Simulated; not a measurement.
# HfBr3: a trial structure relaxed, part 2 of 3

Where does this trial cell of HfBr3 go when cell and atoms are let free?

DFT PBE, scalar-relativistic, plane waves, PAW.

### Step 3. Coarse relaxation

input.yaml

```yaml
crystal:
  lattice:
    - [3.98134988, 0.0, 0.0]
    - [0.0, 3.98134988, 0.0]
    - [0.0, 0.0, 8.84538031]
  atoms:
    - { symbol: Hf, position: [0.0, 0.0, 0.0] }
    - { symbol: Br, position: [0.0, 0.0, 0.5] }
    - { symbol: Br, position: [0.0, 0.5, 0.0] }
    - { symbol: Br, position: [0.5, 0.0, 0.0] }
basis:
  ecutwfc: 420
kpoints:
  mp_grid: { grid: [4, 4, 2] }
hamiltonian:
  xc: pbe
scf:
  occupations: { method: gaussian, width: 0.1 }
  lower_state_search: "off"
output:
  forces: true
  stress: true
  eigenvalues: true
relax:
  adjacent_minimum: "off"
  f_tol: 0.04
  max_steps: 70
  cell: { stress_tol: 0.4 }
```

Launch:

```console
$ dft run input.yaml --threads 1 --pin off --max-ram 2560MiB --backend cpu --events-out ev --progress --plain --runs-dir out
```

Standard output:

```text
Warning: RAYON_NUM_THREADS=1 ignored (pool sized by the plan → 1); use --threads N
Engine: dft, x86_64-unknown-linux-gnu
Pseudopotentials: kind: paw
Pseudopotential: Hf, paw, valence charge 26, recommended cutoff 420 eV (normal), Hf.paw
Pseudopotential: Br, paw, valence charge 7, recommended cutoff 420 eV (normal), Br.paw
Functional definition: PBE
  parameter kappa = 0.804
  parameter beta = 0.06672455060314922
  exchange = pbe_x(kappa = kappa, mu = beta*pi^2/3)
  correlation = pbe_c(beta = beta)
Crystal: 4 atoms, lattice volume = 140.209 Å³
Basis set: ecut = 420 eV, 2741 PW (Γ), exchange–correlation on 54×54×120 points (8 copies of the dense FFT grid, shifted against one another)
Bands: 29, of which v1, the nominal top of the filled ones, is band 24 counted from 1 (23 counted from 0)
Symmetry: 16 space group operations
Space group: P4/mmm (ITA 123), of the structure as read, at distance tolerance 5.2e-5 Å
k-points: 12 of 32
Non-local potential: Hf, projectors of the file, l = 0: 3, l = 1: 2, l = 2: 2, l = 3: 3
Non-local potential: Br, projectors of the file, l = 0: 2, l = 1: 2, l = 2: 2
PAW form: soft (Blöchl's): semilocal exchange-correlation on the pseudo side does not see the compensation charge
PAW one-centre angular grid: Hf, 590 points (default); XC on 64 Gauss nodes
PAW one-centre angular grid: Br, 110 points (default); XC on 64 Gauss nodes
Initial density: superposition of atomic densities (neutral atoms: chi_scale 0, normalization atom), corrected by the library's trained network
Initial wavefunctions: pseudopotential atomic-orbital guess
Functional: x = pbe(κ = 0.804, μ = 0.2195149727645171), c = pbe(β = 0.06672455060314922)
SCF iter   1: F=—  HF=-24055.668362 eV  |F-HF|=—  |Δ(HF+E_count)|=         —  Δρ=2.42e-2  dr2=3.52e0  ethr=1.77e-3  ⟨swp⟩=8.0  Hψ=1816  notcnv=0
preconditioner: auto → LDOS  [metal: Δε(μ)=0.029 eV  Ē_g=12.062 eV  σ=0.100 eV  W_gap=0.16  n_scr=30 (ndim 8)  ℏωp=19.6 eV  f_vac=0.311  D(μ)=2.28/eV (n_scr^D=8)  β→1.0]
SCF iter   2: F=—  HF=-24069.806360 eV  |F-HF|=—  |Δ(HF+E_count)|=    1.41e1  Δρ=1.39e-1  dr2=2.15e2  ethr=1.77e-3  ⟨swp⟩=4.2  Hψ=726  notcnv=0  defer=12  recentre
SCF iter   3: F=—  HF=-24055.391033 eV  |F-HF|=—  |Δ(HF+E_count)|=    1.44e1  Δρ=1.88e-2  dr2=2.49e0  ethr=1.77e-3  ⟨swp⟩=3.3  Hψ=751  notcnv=0  defer=2
SCF iter   4: F=—  HF=-24055.208620 eV  |F-HF|=—  |Δ(HF+E_count)|=   1.82e-1  Δρ=5.43e-3  dr2=1.38e-1  ethr=1.77e-3  ⟨swp⟩=2.2  Hψ=483  notcnv=0  defer=10
SCF iter   5: F=—  HF=-24055.203940 eV  |F-HF|=—  |Δ(HF+E_count)|=   4.68e-3  Δρ=3.09e-3  dr2=4.65e-2  ethr=2.94e-4  ⟨swp⟩=2.8  Hψ=690  notcnv=0  defer=11
SCF iter   6: F=—  HF=-24055.198943 eV  |F-HF|=—  |Δ(HF+E_count)|=   5.00e-3  Δρ=1.88e-3  dr2=6.58e-3  ethr=9.89e-5  ⟨swp⟩=2.2  Hψ=557  notcnv=0  defer=11
SCF iter   7: F=—  HF=-24055.199175 eV  |F-HF|=—  |Δ(HF+E_count)|=   2.33e-4  Δρ=1.04e-3  dr2=1.32e-2  ethr=1.40e-5  ⟨swp⟩=2.0  Hψ=517  notcnv=0  defer=11
SCF iter   8: F=—  HF=-24055.198213 eV  |F-HF|=—  |Δ(HF+E_count)|=   9.63e-4  Δρ=7.54e-4  dr2=7.06e-3  ethr=1.40e-5  ⟨swp⟩=1.0  Hψ=337  notcnv=0  defer=11
SCF iter   9: F=—  HF=-24055.197523 eV  |F-HF|=—  |Δ(HF+E_count)|=   6.89e-4  Δρ=3.77e-4  dr2=1.66e-3  ethr=1.40e-5  ⟨swp⟩=1.0  Hψ=361  notcnv=0  defer=11
SCF iter  10: F=—  HF=-24055.197360 eV  |F-HF|=—  |Δ(HF+E_count)|=   1.63e-4  Δρ=1.43e-4  dr2=1.70e-4  ethr=3.54e-6  ⟨swp⟩=1.8  Hψ=410  notcnv=0  defer=11
SCF iter  11: F=—  HF=-24055.197354 eV  |F-HF|=—  |Δ(HF+E_count)|=   5.54e-6  Δρ=2.22e-5  dr2=1.67e-6  ethr=3.62e-7  ⟨swp⟩=1.8  Hψ=377  notcnv=0  defer=11
SCF iter  12: F=—  HF=-24055.197436 eV  |F-HF|=—  |Δ(HF+E_count)|=   8.14e-5  Δρ=8.58e-6  dr2=5.10e-7  ethr=3.55e-9  ⟨swp⟩=2.5  Hψ=609  notcnv=0  defer=11
SCF iter  13: F=-24055.197436 eV  HF=-24055.197436 eV  |F-HF|=7.42e-10  |Δ(HF+E_count)|=   3.29e-8  Δρ=1.23e-6  dr2=2.01e-9  ethr=2.13e-10  ⟨swp⟩=8.5  Hψ=1700  notcnv=0
SCF 1 converged in 13 iterations: F = -24055.197436 eV  dr2 = 2.01e-9
relax step   1: F+E_penalty+E_count = -24055.19743563 eV  Δ(F+E_penalty+E_count) = +0.000e0 eV  max|allowed force component| = 7.556e-30 eV/Å  Δτ_max = 0.0000 Å  P = +60.609 GPa  Ω = 140.209 Å³  (13 SCF iters, dr2 threshold 1.00e-7 eV, accepted)
Crystal: 4 atoms, lattice volume = 153.730 Å³
Basis set: ecut = 420 eV, 3005 PW (Γ), exchange–correlation on 54×54×120 points (8 copies of the dense FFT grid, shifted against one another)
Initial density: handed on by an earlier stage of this run
Initial wavefunctions: those handed on with the density
SCF iter   1: F=—  HF=-24062.395522 eV  |F-HF|=—  |Δ(HF+E_count)|=         —  Δρ=1.96e-2  dr2=3.10e0  ethr=3.10e-3  ⟨swp⟩=9.2  Hψ=1759  notcnv=0
preconditioner: auto → LDOS  [metal: Δε(μ)=0.109 eV  Ē_g=11.763 eV  σ=0.100 eV  W_gap=0.49  n_scr=30 (ndim 8)  ℏωp=18.7 eV  f_vac=0.326  D(μ)=2.52/eV (n_scr^D=16)  β→1.0]
SCF iter   2: F=—  HF=-24074.310062 eV  |F-HF|=—  |Δ(HF+E_count)|=    1.19e1  Δρ=1.33e-1  dr2=2.06e2  ethr=3.10e-3  ⟨swp⟩=3.2  Hψ=737  notcnv=0  defer=11  recentre
SCF iter   3: F=—  HF=-24062.169923 eV  |F-HF|=—  |Δ(HF+E_count)|=    1.21e1  Δρ=1.64e-2  dr2=2.36e0  ethr=3.10e-3  ⟨swp⟩=2.7  Hψ=725  notcnv=0  defer=1
SCF iter   4: F=—  HF=-24061.858906 eV  |F-HF|=—  |Δ(HF+E_count)|=   3.11e-1  Δρ=6.98e-3  dr2=4.11e-1  ethr=3.10e-3  ⟨swp⟩=1.7  Hψ=453  notcnv=0  defer=6
SCF iter   5: F=—  HF=-24061.832163 eV  |F-HF|=—  |Δ(HF+E_count)|=   2.67e-2  Δρ=8.08e-3  dr2=4.06e-1  ethr=8.75e-4  ⟨swp⟩=2.2  Hψ=479  notcnv=0  defer=12
SCF iter   6: F=—  HF=-24061.854047 eV  |F-HF|=—  |Δ(HF+E_count)|=   2.19e-2  Δρ=8.11e-3  dr2=6.64e-1  ethr=8.64e-4  ⟨swp⟩=2.2  Hψ=421  notcnv=0  defer=10
SCF iter   7: F=—  HF=-24061.822484 eV  |F-HF|=—  |Δ(HF+E_count)|=   3.16e-2  Δρ=2.53e-3  dr2=6.09e-2  ethr=8.64e-4  ⟨swp⟩=1.1  Hψ=410  notcnv=0  defer=9
SCF iter   8: F=—  HF=-24061.812698 eV  |F-HF|=—  |Δ(HF+E_count)|=   9.79e-3  Δρ=1.31e-3  dr2=1.36e-2  ethr=1.30e-4  ⟨swp⟩=2.0  Hψ=472  notcnv=0  defer=9
SCF iter   9: F=—  HF=-24061.810049 eV  |F-HF|=—  |Δ(HF+E_count)|=   2.65e-3  Δρ=4.71e-4  dr2=1.71e-3  ethr=2.89e-5  ⟨swp⟩=2.1  Hψ=557  notcnv=0  defer=9
SCF iter  10: F=—  HF=-24061.809875 eV  |F-HF|=—  |Δ(HF+E_count)|=   1.74e-4  Δρ=2.84e-4  dr2=4.35e-4  ethr=3.64e-6  ⟨swp⟩=1.8  Hψ=429  notcnv=0  defer=9
SCF iter  11: F=—  HF=-24061.809853 eV  |F-HF|=—  |Δ(HF+E_count)|=   2.21e-5  Δρ=7.20e-5  dr2=1.92e-5  ethr=9.25e-7  ⟨swp⟩=1.2  Hψ=341  notcnv=0  defer=9
SCF iter  12: F=—  HF=-24061.810077 eV  |F-HF|=—  |Δ(HF+E_count)|=   2.23e-4  Δρ=1.55e-5  dr2=2.92e-7  ethr=8.51e-10  ⟨swp⟩=10.0  Hψ=2356  notcnv=0
SCF iter  13: F=-24061.810077 eV  HF=-24061.810077 eV  |F-HF|=1.44e-7  |Δ(HF+E_count)|=   3.51e-8  Δρ=6.81e-6  dr2=1.55e-7  ethr=6.21e-10  ⟨swp⟩=4.1  Hψ=1651  notcnv=0
SCF 2 converged in 13 iterations: F = -24061.810077 eV  dr2 = 1.55e-7
relax step   2: F+E_penalty+E_count = -24061.81007662 eV  Δ(F+E_penalty+E_count) = -6.613e0 eV  max|allowed force component| = 2.219e-31 eV/Å  Δτ_max = 0.0000 Å  P = +38.379 GPa  Ω = 153.730 Å³  energy of the carried Pulay correction = -9.613e-3 eV  (13 SCF iters, dr2 threshold 4.00e-7 eV, accepted)
Crystal: 4 atoms, lattice volume = 167.040 Å³
Basis set: ecut = 420 eV, 3301 PW (Γ), exchange–correlation on 54×54×120 points (8 copies of the dense FFT grid, shifted against one another)
SCF iter   1: F=—  HF=-24066.631508 eV  |F-HF|=—  |Δ(HF+E_count)|=         —  Δρ=1.62e-2  dr2=2.16e0  ethr=3.10e-3  ⟨swp⟩=9.5  Hψ=1712  notcnv=0
preconditioner: auto → LDOS  [metal: Δε(μ)=0.017 eV  Ē_g=11.620 eV  σ=0.100 eV  W_gap=0.09  n_scr=38 (ndim 8)  ℏωp=17.9 eV  f_vac=0.335  D(μ)=2.92/eV (n_scr^D=16)  β→1.0]
SCF iter   2: F=—  HF=-24071.364681 eV  |F-HF|=—  |Δ(HF+E_count)|=    4.73e0  Δρ=1.08e-1  dr2=1.37e2  ethr=3.10e-3  ⟨swp⟩=3.0  Hψ=687  notcnv=0  defer=12  recentre
SCF iter   3: F=—  HF=-24066.523405 eV  |F-HF|=—  |Δ(HF+E_count)|=    4.84e0  Δρ=1.41e-2  dr2=1.78e0  ethr=3.10e-3  ⟨swp⟩=2.5  Hψ=714  notcnv=0  defer=4
SCF iter   4: F=—  HF=-24066.319406 eV  |F-HF|=—  |Δ(HF+E_count)|=   2.04e-1  Δρ=9.81e-3  dr2=8.97e-1  ethr=3.10e-3  ⟨swp⟩=1.2  Hψ=446  notcnv=0  defer=4
SCF iter   5: F=—  HF=-24066.236814 eV  |F-HF|=—  |Δ(HF+E_count)|=   8.26e-2  Δρ=4.19e-3  dr2=1.46e-1  ethr=1.91e-3  ⟨swp⟩=1.5  Hψ=354  notcnv=0  defer=5
SCF iter   6: F=—  HF=-24066.230983 eV  |F-HF|=—  |Δ(HF+E_count)|=   5.83e-3  Δρ=6.17e-3  dr2=2.57e-1  ethr=3.10e-4  ⟨swp⟩=3.0  Hψ=676  notcnv=0  defer=10
SCF iter   7: F=—  HF=-24066.234930 eV  |F-HF|=—  |Δ(HF+E_count)|=   3.95e-3  Δρ=4.93e-3  dr2=2.54e-1  ethr=3.10e-4  ⟨swp⟩=1.0  Hψ=346  notcnv=0  defer=11
SCF iter   8: F=—  HF=-24066.222469 eV  |F-HF|=—  |Δ(HF+E_count)|=   1.25e-2  Δρ=1.36e-3  dr2=9.91e-3  ethr=3.10e-4  ⟨swp⟩=1.0  Hψ=337  notcnv=0  defer=11
SCF iter   9: F=—  HF=-24066.220628 eV  |F-HF|=—  |Δ(HF+E_count)|=   1.84e-3  Δρ=7.32e-4  dr2=1.07e-3  ethr=2.11e-5  ⟨swp⟩=1.6  Hψ=433  notcnv=0  defer=10
SCF iter  10: F=—  HF=-24066.220362 eV  |F-HF|=—  |Δ(HF+E_count)|=   2.66e-4  Δρ=1.35e-4  dr2=4.46e-5  ethr=2.27e-6  ⟨swp⟩=2.1  Hψ=652  notcnv=0  defer=9
SCF iter  11: F=—  HF=-24066.220783 eV  |F-HF|=—  |Δ(HF+E_count)|=   4.22e-4  Δρ=6.35e-5  dr2=1.51e-5  ethr=9.48e-8  ⟨swp⟩=2.0  Hψ=597  notcnv=0  defer=9
SCF iter  12: F=-24066.220780 eV  HF=-24066.220780 eV  |F-HF|=2.53e-7  |Δ(HF+E_count)|=   3.54e-6  Δρ=1.53e-5  dr2=3.52e-7  ethr=8.51e-10  ⟨swp⟩=9.9  Hψ=2286  notcnv=0
SCF 3 converged in 12 iterations: F = -24066.220780 eV  dr2 = 3.52e-7
relax step   3: F+E_penalty+E_count = -24066.22077963 eV  Δ(F+E_penalty+E_count) = -4.411e0 eV  max|allowed force component| = 2.381e-29 eV/Å  Δτ_max = 0.0000 Å  P = +23.135 GPa  Ω = 167.040 Å³  energy of the carried Pulay correction = -1.856e-2 eV  (12 SCF iters, dr2 threshold 4.00e-7 eV, accepted)
[... from here on, the SCF cycles and remarks between the steps are left out ...]
relax step   4: F+E_penalty+E_count = -24069.04759150 eV  Δ(F+E_penalty+E_count) = -2.827e0 eV  max|allowed force component| = 9.491e-31 eV/Å  Δτ_max = 0.0000 Å  P = +12.777 GPa  Ω = 179.516 Å³  energy of the carried Pulay correction = -2.670e-2 eV  (12 SCF iters, dr2 threshold 4.00e-7 eV, accepted)
relax step   5: F+E_penalty+E_count = -24070.77951719 eV  Δ(F+E_penalty+E_count) = -1.732e0 eV  max|allowed force component| = 1.213e-29 eV/Å  Δτ_max = 0.0000 Å  P = +5.668 GPa  Ω = 189.537 Å³  energy of the carried Pulay correction = -3.353e-2 eV  (11 SCF iters, dr2 threshold 4.00e-7 eV, accepted)
relax step   6: F+E_penalty+E_count = -24071.83836904 eV  Δ(F+E_penalty+E_count) = -1.059e0 eV  max|allowed force component| = 5.325e-30 eV/Å  Δτ_max = 0.0000 Å  P = +0.763 GPa  Ω = 193.715 Å³  energy of the carried Pulay correction = -3.783e-2 eV  (8 SCF iters, dr2 threshold 4.00e-7 eV, accepted)
relax step   7: F+E_penalty+E_count = -24072.41997077 eV  Δ(F+E_penalty+E_count) = -5.816e-1 eV  max|allowed force component| = 3.530e-29 eV/Å  Δτ_max = 0.0000 Å  P = -1.628 GPa  Ω = 191.004 Å³  energy of the carried Pulay correction = -3.837e-2 eV  (7 SCF iters, dr2 threshold 4.00e-7 eV, accepted)
relax step   8: F+E_penalty+E_count = -24072.94259706 eV  Δ(F+E_penalty+E_count) = -5.226e-1 eV  max|allowed force component| = 1.245e-30 eV/Å  Δτ_max = 0.0000 Å  P = -2.744 GPa  Ω = 183.562 Å³  energy of the carried Pulay correction = -3.621e-2 eV  (8 SCF iters, dr2 threshold 4.00e-7 eV, accepted)
relax step   9: F+E_penalty+E_count = -24073.46726056 eV  Δ(F+E_penalty+E_count) = -5.247e-1 eV  max|allowed force component| = 9.474e-29 eV/Å  Δτ_max = 0.0000 Å  P = -3.724 GPa  Ω = 175.718 Å³  energy of the carried Pulay correction = -3.364e-2 eV  (9 SCF iters, dr2 threshold 4.00e-7 eV, accepted)
relax step  10: F+E_penalty+E_count = -24073.99281422 eV  Δ(F+E_penalty+E_count) = -5.256e-1 eV  max|allowed force component| = 1.282e-30 eV/Å  Δτ_max = 0.0000 Å  P = -3.892 GPa  Ω = 165.671 Å³  energy of the carried Pulay correction = -2.939e-2 eV  (9 SCF iters, dr2 threshold 4.00e-7 eV, accepted)
relax step  11: F+E_penalty+E_count = -24074.47040129 eV  Δ(F+E_penalty+E_count) = -4.776e-1 eV  max|allowed force component| = 4.339e-30 eV/Å  Δτ_max = 0.0000 Å  P = -3.211 GPa  Ω = 154.108 Å³  energy of the carried Pulay correction = -2.369e-2 eV  (9 SCF iters, dr2 threshold 4.00e-7 eV, accepted)
relax step  12: F+E_penalty+E_count = -24074.72985443 eV  Δ(F+E_penalty+E_count) = -2.595e-1 eV  max|allowed force component| = 4.930e-30 eV/Å  Δτ_max = 0.0000 Å  P = +0.297 GPa  Ω = 140.114 Å³  energy of the carried Pulay correction = -1.551e-2 eV  (8 SCF iters, dr2 threshold 4.00e-7 eV, accepted)
relax step  13: F+E_penalty+E_count = -24074.73020726 eV  Δ(F+E_penalty+E_count) = -3.528e-4 eV  max|allowed force component| = 9.762e-30 eV/Å  Δτ_max = 0.0000 Å  P = -0.048 GPa  Ω = 140.659 Å³  energy of the carried Pulay correction = -1.599e-2 eV  (7 SCF iters, dr2 threshold 4.00e-7 eV, accepted)
relax step  14: F+E_penalty+E_count = -24075.03753324 eV  Δ(F+E_penalty+E_count) = -3.073e-1 eV  max|allowed force component| = 1.104e-29 eV/Å  Δτ_max = 0.0000 Å  P = +2.352 GPa  Ω = 140.659 Å³  stress off target by 3.45e0 GPa  SCF on the basis re-selected at this cell (its energy is not comparable with the rows above)  (9 SCF iters)
relax step  15: F+E_penalty+E_count = -24075.11321571 eV  Δ(F+E_penalty+E_count) = -7.568e-2 eV  max|allowed force component| = 1.905e-28 eV/Å  Δτ_max = 0.0000 Å  P = +0.471 GPa  Ω = 146.057 Å³  energy of the carried Pulay correction = -5.802e-4 eV  (9 SCF iters, dr2 threshold 4.00e-7 eV, accepted)
relax step  16: F+E_penalty+E_count = -24075.11678394 eV  Δ(F+E_penalty+E_count) = -3.568e-3 eV  max|allowed force component| = 2.835e-29 eV/Å  Δτ_max = 0.0000 Å  P = -0.041 GPa  Ω = 147.833 Å³  energy of the carried Pulay correction = -7.866e-4 eV  (7 SCF iters, dr2 threshold 4.00e-7 eV, accepted)
iter 1 solved again at ethr=3.09e-7 eV; its pass at ethr=3.10e-3 eV (dr2=1.45e-4 eV) is discarded
SCF iter   1: F=—  HF=-24075.117526 eV  |F-HF|=—  |Δ(HF+E_count)|=         —  Δρ=3.86e-5  dr2=5.34e-7  ethr=3.09e-7  ⟨swp⟩=4.0  Hψ=2593  notcnv=0
preconditioner: auto → LDOS  [insulator: Δε(μ)=0.736 eV  Ē_g=11.888 eV  σ=0.100 eV  W_gap=0.61  n_scr=26 (ndim 8)  ℏωp=19.1 eV  f_vac=0.265  D(μ)=6.43/eV (n_scr^D=56)  ε∞_Penn≈3.6  β→1.0]
SCF iter   2: F=—  HF=-24075.117376 eV  |F-HF|=—  |Δ(HF+E_count)|=   1.50e-4  Δρ=2.56e-5  dr2=7.54e-7  ethr=1.14e-9  ⟨swp⟩=3.2  Hψ=781  notcnv=0
SCF iter   3: F=—  HF=-24075.117375 eV  |F-HF|=—  |Δ(HF+E_count)|=   1.47e-6  Δρ=6.99e-6  dr2=5.44e-8  ethr=1.14e-9  ⟨swp⟩=2.0  Hψ=618  notcnv=0
SCF iter   4: F=—  HF=-24075.117375 eV  |F-HF|=—  |Δ(HF+E_count)|=   2.39e-8  Δρ=2.13e-6  dr2=8.22e-9  ethr=1.16e-10  ⟨swp⟩=2.0  Hψ=609  notcnv=0
SCF iter   5: F=-24075.117375 eV  HF=-24075.117375 eV  |F-HF|=1.77e-9  |Δ(HF+E_count)|=   2.06e-9  Δρ=9.83e-7  dr2=2.43e-9  ethr=5.45e-12  ⟨swp⟩=6.3  Hψ=1477  notcnv=0
SCF 17 converged in 5 iterations: F = -24075.117375 eV  dr2 = 2.43e-9
relax step  17: F+E_penalty+E_count = -24075.11737461 eV  Δ(F+E_penalty+E_count) = -5.907e-4 eV  max|allowed force component| = 4.117e-30 eV/Å  Δτ_max = 0.0000 Å  P = -0.048 GPa  Ω = 147.833 Å³  stress off target by 6.40e-2 GPa  SCF on the basis re-selected at this cell (its energy is not comparable with the rows above)  (5 SCF iters)
basis re-selected at this cell: Δ(F+E_penalty+E_count) = -5.907e-4 eV, ΔP = -0.007 GPa vs the last step (what re-selecting the basis moved, of the pressure what is left beyond the Pulay correction that the steps carried, after the strain that the cell walked since its last selection, with what the two solves' SCF thresholds leave and, on support functions, any second-order correction that the steps lacked; it is no measure of the basis error at this ecutwfc). This SCF's stress stands 6.40e-2 GPa from its target on what of the cell is left free (relax.cell.stress_tol is 4.00e-1 GPa) and its largest allowed force component is 4.12e-30 eV/Å (relax.f_tol is 4.00e-2 eV/Å): within both
SCF converged after 5 iterations
Free energy (F): -24075.117375 eV
Harris-Foulkes:  -24075.117375 eV  (|F-HF|=1.77e-9)
Internal energy: -24075.085201 eV  (E = F + TS)
E sigma→0 (E₀):  -24075.101288 eV
Entropy (-TS):   -0.032174 eV (-8.044 meV/atom)
Fermi energy:    5.519376 eV
--- Per-component energies (eV) ---
  E_band       = -455.227684
  E_kinetic    = 820.950304
  E_local      = -10037.986094  (includes V_loc(G=0)·N_el)
  E_nonlocal   = -1034.407043
  E_hartree    = 4488.077875
  E_xc         = -1091.438291
  E_vxc        = -574.281032  (∫ρ·V_xc dr)
  E_paw        = -13664.943430  (= ΣΔE_a)
  E_vpaw       = 1394.343442  (= ΣTr[D̂ρ^β])
  E_aug_tail   = -0.000002  (compensation charges beyond the density's cutoff)
  E_ewald      = -3555.338519
  E_smearing   = -0.032174  (= −TS)
  E_closure    = -0.000000  (closes the sum)
  Σ components = -24075.117375   (vs F -24075.117375, Δ=0.00e0)
--- Forces (eV/Å), atoms counted from 1 ---
  atom   1  Hf     0.00000000    -0.00000000     0.00000000
  atom   2  Br     0.00000000    -0.00000000     0.00000000
  atom   3  Br     0.00000000    -0.00000000     0.00000000
  atom   4  Br    -0.00000000     0.00000000     0.00000000
  max |Σ_I F_I| component: 2.47e-30 eV/Å
--- Stress (GPa, compression-positive) ---
       -0.063997       0.000000       0.000000
        0.000000      -0.063997       0.000000
        0.000000       0.000000      -0.016529
  P = ⅓ Tr σ = -0.0482 GPa (-0.482 kbar)
--- Band table (eV; the first three rows and the last of 12) ---
  k-point 0: bands = ["-58.7196", "-27.4005", "-27.4005", "-27.3598", "-11.6495", "-11.0492", "-11.0167", "-8.7059", "-8.7059", "-8.6802", "-8.6634", "-8.6634", "-8.6620", "-8.6493", "-0.3816", "-0.3816", "-0.3251", "1.6313", "1.6344", "1.6344", "1.8436", "1.8436", "1.8673", "4.7585", "4.7692", "4.7692", "6.3202", "6.3632", "6.4998"]
  k-point 1: bands = ["-58.7196", "-27.4003", "-27.4003", "-27.3668", "-11.4639", "-11.0445", "-10.9754", "-8.7058", "-8.7058", "-8.6623", "-8.6623", "-8.6621", "-8.6493", "-8.6443", "-1.4975", "-0.1278", "-0.1278", "0.8350", "0.8350", "0.8783", "1.4743", "1.7447", "1.7447", "4.7950", "6.3274", "6.4070", "6.4394", "6.4394", "9.8141"]
  k-point 2: bands = ["-58.7196", "-27.4037", "-27.4004", "-27.3597", "-11.5511", "-11.0415", "-11.0162", "-8.7055", "-8.6939", "-8.6800", "-8.6632", "-8.6617", "-8.6600", "-8.6493", "-0.9421", "-0.2811", "-0.2228", "1.1911", "1.2293", "1.2514", "1.5620", "1.7875", "1.7935", "4.7864", "5.5496", "5.5617", "6.3470", "6.4824", "8.5334"]
  k-point 11: bands = ["-58.7196", "-27.4065", "-27.4065", "-27.3664", "-11.0143", "-11.0143", "-10.9617", "-8.6821", "-8.6821", "-8.6606", "-8.6507", "-8.6507", "-8.6494", "-8.6424", "-2.6599", "-0.8744", "-0.8546", "-0.2310", "-0.2277", "-0.2277", "2.4018", "2.4510", "2.4510", "7.1731", "7.2211", "7.2211", "8.9348", "9.6558", "9.6558"]
--- Relaxed structure (15 steps of the walk, 15 accepted, 2 SCFs on fresh bases) ---
  F+E_penalty+E_count = -24075.11737461 eV   max|allowed force component| = 4.117e-30 eV/Å   (the final SCF, on the basis selected at the relaxed cell)
  cell:  # Å, volume = 147.8327 Å³
    - [5.298098053891186, -1.808066997942084e-33, 0.0]
    - [-1.808066997942084e-33, 5.298098053891186, 0.0]
    - [0.0, 0.0, 5.26660193313092]
  atoms:
    - { symbol: Hf, position: [-9.623680289322489e-36, -6.560459457853834e-36, 0.0] }
    - { symbol: Br, position: [1.7442348477133305e-34, 1.777996708154626e-35, 0.5] }
    - { symbol: Br, position: [-1.075699818441574e-34, 0.5, 0.0] }
    - { symbol: Br, position: [0.5, -4.481898045464494e-36, 0.0] }
```

Wall time 4.5 min (1 thread of Intel Xeon at 2.50GHz (Skylake/Cascade Lake), shared host); peak memory 0.42 GiB.

The steps of the relaxation:

| step | E - E(step 1) (eV/cell) | largest force component (eV/Å) | pressure (GPa) | volume (Å³) |
| --- | --- | --- | --- | --- |
| 1 | 0.0000 | 0.0000 | 60.61 | 140.21 |
| 2 | -6.6126 | 0.0000 | 38.38 | 153.73 |
| 3 | -11.0233 | 0.0000 | 23.13 | 167.04 |
| 4 | -13.8502 | 0.0000 | 12.78 | 179.52 |
| 5 | -15.5821 | 0.0000 | 5.67 | 189.54 |
| 6 | -16.6409 | 0.0000 | 0.76 | 193.72 |
| 7 | -17.2225 | 0.0000 | -1.63 | 191.00 |
| 8 | -17.7452 | 0.0000 | -2.74 | 183.56 |
| 9 | -18.2698 | 0.0000 | -3.72 | 175.72 |
| 10 | -18.7954 | 0.0000 | -3.89 | 165.67 |
| 11 | -19.2730 | 0.0000 | -3.21 | 154.11 |
| 12 | -19.5324 | 0.0000 | 0.30 | 140.11 |
| 13 | -19.5328 | 0.0000 | -0.05 | 140.66 |
| 14 | -19.8401 | 0.0000 | 2.35 | 140.66 |
| 15 | -19.9158 | 0.0000 | 0.47 | 146.06 |
| 16 | -19.9193 | 0.0000 | -0.04 | 147.83 |
| 17 | -19.9199 | 0.0000 | -0.05 | 147.83 |

Step 1 is the start. Steps 14, 17 each repeat the geometry before them on a plane-wave basis chosen anew, so the energy can jump there without any move.

|  | before | after | change |
| --- | --- | --- | --- |
| a (Å) | 3.981 | 5.298 | +33.1 % |
| b (Å) | 3.981 | 5.298 | +33.1 % |
| c (Å) | 8.845 | 5.267 | -40.5 % |
| volume (Å³/atom) | 35.05 | 36.96 | +5.4 % |
| shortest distance (Å) | 1.991 | 2.633 | +32.3 % |
| space group (0.01 Å) | P4/mmm | P4/mmm | same |

The run keeps the 16 symmetry operations of the start, so it could not have lowered the symmetry.

(Continued in part 3 of 3.)
